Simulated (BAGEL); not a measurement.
# CH5AsSi (SMILES C1[SiH2][AsH]1), step by step

We compute the energy (HF/cc-pVDZ), then a single-point energy (NEVPT2(2,2)/cc-pVDZ) of CH5AsSi. 

Program for the calculation: BAGEL 1.2.2.

1 further run of the same task is left out (set aside as unsound or not needed).

### 1 The structure to begin with

CH5AsSi: 8 atoms, total charge 0, spin state singlet. SMILES: `C1[SiH2][AsH]1`. Geometry: relaxed at PBE0-D4/def2-TZVP.

Bond lengths: C1–Si2 1.843 Å, C1–As3 2.046 Å, Si2–As3 2.317 Å, C1–H4 1.084 Å, C1–H5 1.086 Å, Si2–H6 1.480 Å, Si2–H7 1.479 Å, As3–H8 1.526 Å. Some angles: C1–Si2–As3 57.6°, Si2–C1–As3 72.9°, C1–As3–Si2 49.5°, C1–Si2–H6 117.5°, C1–Si2–H7 118.2°, As3–Si2–H6 118.8°, As3–Si2–H7 119.8°, Si2–C1–H4 121.0°, Si2–C1–H5 118.1°, As3–C1–H4 114.8°.

### 2 A single-point energy at HF/cc-pVDZ (density fitting with svp-jkfit) (run 1)

hf.json

```json
{ "bagel" : [

{
  "title" : "molecule",
  "basis" : "cc-pvdz.json",
  "df_basis" : "svp-jkfit",
  "geometry" : [
    { "atom" : "C", "xyz" : [    -1.45567682,     0.03384688,    -1.08846713 ] },
    { "atom" : "Si", "xyz" : [     1.33752736,     1.25309818,     0.59660166 ] },
    { "atom" : "As", "xyz" : [    -1.01688241,    -2.12157473,     2.09231988 ] },
    { "atom" : "H", "xyz" : [    -1.26084606,    -0.99019570,    -2.85214852 ] },
    { "atom" : "H", "xyz" : [    -3.19498075,     1.11836071,    -0.98698884 ] },
    { "atom" : "H", "xyz" : [     1.09847701,     3.73015118,     1.87178884 ] },
    { "atom" : "H", "xyz" : [     3.85653229,     0.79805213,    -0.52362799 ] },
    { "atom" : "H", "xyz" : [     0.80955867,    -3.92949650,     0.78537018 ] }
  ]
},

{
  "title" : "hf"
},

{
  "title" : "print",
  "file" : "orbitals.molden",
  "orbitals" : true
}

]}
```

The basis set cc-pVDZ is read from a file made from the Basis Set Exchange's data (not shown).

Started as:

```sh
$ BAGEL_NUM_THREADS=1 BAGEL hf.json > hf.out
```

Standard output:

```text
* using 1 threads per process

  ===============================================================
  ===============================================================

  *** Geometry ***

  { "atom" : "C", "xyz" : [     -1.455677,      0.033847,     -1.088467 ] },
  { "atom" : "Si", "xyz" : [      1.337527,      1.253098,      0.596602 ] },
  { "atom" : "As", "xyz" : [     -1.016882,     -2.121575,      2.092320 ] },
  { "atom" : "H", "xyz" : [     -1.260846,     -0.990196,     -2.852149 ] },
  { "atom" : "H", "xyz" : [     -3.194981,      1.118361,     -0.986989 ] },
  { "atom" : "H", "xyz" : [      1.098477,      3.730151,      1.871789 ] },
  { "atom" : "H", "xyz" : [      3.856532,      0.798052,     -0.523628 ] },
  { "atom" : "H", "xyz" : [      0.809559,     -3.929496,      0.785370 ] },

  Number of auxiliary basis functions:      559

  Since a DF basis is specified, we compute 2- and 3-index integrals:
    o Being stored without compression. Storage requirement is 0.032 GB

  Number of basis functions:       84
  Number of electrons      :       58

    * METHOD: MOLECULE                             0.35

  *** RHF ***

  === Nuclear Repulsion ===
   245.5677454652

      * DIIS with orbital gradients will be used.

  === RHF iteration (cc-pvdz.json) ===
      0      -2563.71425117          0.01330920           0.10
      1      -2563.80801680          0.00834247           0.10
      2      -2563.84444847          0.00136888           0.09
      3      -2563.84625994          0.00025629           0.10
      4      -2563.84631625          0.00007651           0.10
      5      -2563.84632491          0.00002061           0.10
      6      -2563.84632555          0.00000503           0.10
      7      -2563.84632559          0.00000156           0.10
      8      -2563.84632559          0.00000056           0.10
      9      -2563.84632559          0.00000020           0.10
     10      -2563.84632559          0.00000006           0.10
     11      -2563.84632559          0.00000002           0.10
     12      -2563.84632559          0.00000001           0.10
    * SCF iteration converged.

    * Permanent dipole moment:
           (   -0.195279,    -0.285276,     0.356568) a.u.

    * METHOD: HF                                   1.52

    * METHOD: PRINT                                0.02

  ===============================================================
```

It took 2 s on 1 thread of Arm Neoverse V1, shared host; peak memory 0.14 GiB.

### 3 The energy at NEVPT2(2,2)/cc-pVDZ (density fitting with svp-jkfit) (run 2)

nevpt2.json

```json
{ "bagel" : [

{
  "title" : "molecule",
  "basis" : "cc-pvdz.json",
  "df_basis" : "svp-jkfit",
  "geometry" : [
    { "atom" : "C", "xyz" : [    -1.45567682,     0.03384688,    -1.08846713 ] },
    { "atom" : "Si", "xyz" : [     1.33752736,     1.25309818,     0.59660166 ] },
    { "atom" : "As", "xyz" : [    -1.01688241,    -2.12157473,     2.09231988 ] },
    { "atom" : "H", "xyz" : [    -1.26084606,    -0.99019570,    -2.85214852 ] },
    { "atom" : "H", "xyz" : [    -3.19498075,     1.11836071,    -0.98698884 ] },
    { "atom" : "H", "xyz" : [     1.09847701,     3.73015118,     1.87178884 ] },
    { "atom" : "H", "xyz" : [     3.85653229,     0.79805213,    -0.52362799 ] },
    { "atom" : "H", "xyz" : [     0.80955867,    -3.92949650,     0.78537018 ] }
  ]
},

{
  "title" : "hf"
},

{
  "title" : "nevpt2",
  "nstate" : 1,
  "nact" : 2,
  "nclosed" : 28,
  "active" : [27, 31],
  "maxiter" : 200,
  "natocc" : true,
  "ncore" : 15
},

{
  "title" : "print",
  "file" : "orbitals.molden",
  "orbitals" : true
}

]}
```

The basis set cc-pVDZ is read from a file made from the Basis Set Exchange's data (not shown).

Started as:

```sh
$ BAGEL_NUM_THREADS=1 BAGEL nevpt2.json > nevpt2.out
```

Standard output:

```text
* using 1 threads per process

  ===============================================================
  ===============================================================

  *** Geometry ***

  { "atom" : "C", "xyz" : [     -1.455677,      0.033847,     -1.088467 ] },
  { "atom" : "Si", "xyz" : [      1.337527,      1.253098,      0.596602 ] },
  { "atom" : "As", "xyz" : [     -1.016882,     -2.121575,      2.092320 ] },
  { "atom" : "H", "xyz" : [     -1.260846,     -0.990196,     -2.852149 ] },
  { "atom" : "H", "xyz" : [     -3.194981,      1.118361,     -0.986989 ] },
  { "atom" : "H", "xyz" : [      1.098477,      3.730151,      1.871789 ] },
  { "atom" : "H", "xyz" : [      3.856532,      0.798052,     -0.523628 ] },
  { "atom" : "H", "xyz" : [      0.809559,     -3.929496,      0.785370 ] },

  Number of auxiliary basis functions:      559

  Since a DF basis is specified, we compute 2- and 3-index integrals:
    o Being stored without compression. Storage requirement is 0.032 GB

  Number of basis functions:       84
  Number of electrons      :       58

    * METHOD: MOLECULE                             0.34

  *** RHF ***

  === Nuclear Repulsion ===
   245.5677454652

      * DIIS with orbital gradients will be used.

  === RHF iteration (cc-pvdz.json) ===
      0      -2563.71425117          0.01330920           0.10
      1      -2563.80801680          0.00834247           0.09
      2      -2563.84444847          0.00136888           0.10
      3      -2563.84625994          0.00025629           0.10
      4      -2563.84631625          0.00007651           0.09
      5      -2563.84632491          0.00002061           0.09
      6      -2563.84632555          0.00000503           0.10
      7      -2563.84632559          0.00000156           0.09
      8      -2563.84632559          0.00000056           0.09
      9      -2563.84632559          0.00000020           0.09
     10      -2563.84632559          0.00000006           0.10
     11      -2563.84632559          0.00000002           0.10
     12      -2563.84632559          0.00000001           0.10
    * SCF iteration converged.

    * Permanent dipole moment:
           (   -0.195279,    -0.285276,     0.356568) a.u.

    * METHOD: HF                                   1.50

    * freezing 15 orbitals
  ---------------------------
      CASSCF calculation
  ---------------------------

    ==== Active orbitals : =====
         Orbital 27
         Orbital 31
    ============================

    * nstate   :      1
    * nclosed  :     28
    * nact     :      2
    * nvirt    :     54
  === CASSCF iteration (cc-pvdz.json) ===

    * Using the second-order algorithm

      0  0     -2563.84688822     1.28e-04      0.03

      1  0     -2563.85791382     1.11e-03      0.46

      2  0     -2563.85840408     1.15e-03      0.52

      3  0     -2563.86161931     2.17e-04      0.51

      4  0     -2563.86188370     8.40e-05      0.53

      5  0     -2563.86190202     3.17e-05      0.55

      6  0     -2563.86190308     1.05e-05      0.52

      7  0     -2563.86190316     3.23e-06      0.54

      8  0     -2563.86190316     9.59e-07      0.52

      9  0     -2563.86190316     2.79e-07      0.53

     10  0     -2563.86190316     8.02e-08      0.49

     11  0     -2563.86190316     2.29e-08      0.47

     12  0     -2563.86190316     6.54e-09      0.44

    * Second-order optimization converged. *

     guess   0:   closed 1.                   open ..

  === FCI iteration ===

      0  0     -2563.84600685     6.81e-02      0.00
      1  0     -2563.86189179     1.42e-03      0.00
      2  0 *   -2563.86190316     4.38e-16      0.00

     * ci vector, state   0, <S^2> = 0.0000
       2.     0.9932624929
       .2    -0.1158862381

  === DF-NEVPT2 calculation ===

    * 3-index integral transformation done
    * assembly done

      NEVPT2 correlation energy:   -0.3555414277      0.17

          (+0)     -0.3065271509
          (+0)'    -0.0091901582
          (+1)     -0.0070830390
          (+1)'    -0.0000000000
          (+2)     -0.0005423430
          (-1)     -0.0244382609
          (-1)'     0.0000000000
          (-2)     -0.0077604757

      NEVPT2 total energy:       -2564.2174445894

    * METHOD: NEVPT2                               6.66

    * METHOD: PRINT                                0.02

  ===============================================================
```

Wall time 8.7 s (1 thread of Arm Neoverse V1, shared host); peak memory 0.14 GiB.

### 4 Summary of results

| quantity | value |
| --- | --- |
| run 1, HF/cc-pVDZ: total energy | -2563.84633 Eh |
| run 1, HF/cc-pVDZ: dipole moment | 1.26 D |
| run 1, HF/cc-pVDZ: HOMO energy | -8.98 eV |
| run 1, HF/cc-pVDZ: LUMO energy | 3.02 eV |
| run 1, HF/cc-pVDZ: HOMO–LUMO gap | 12.01 eV |
| run 2, NEVPT2(2,2)/cc-pVDZ: total energy | -2564.21744 Eh |
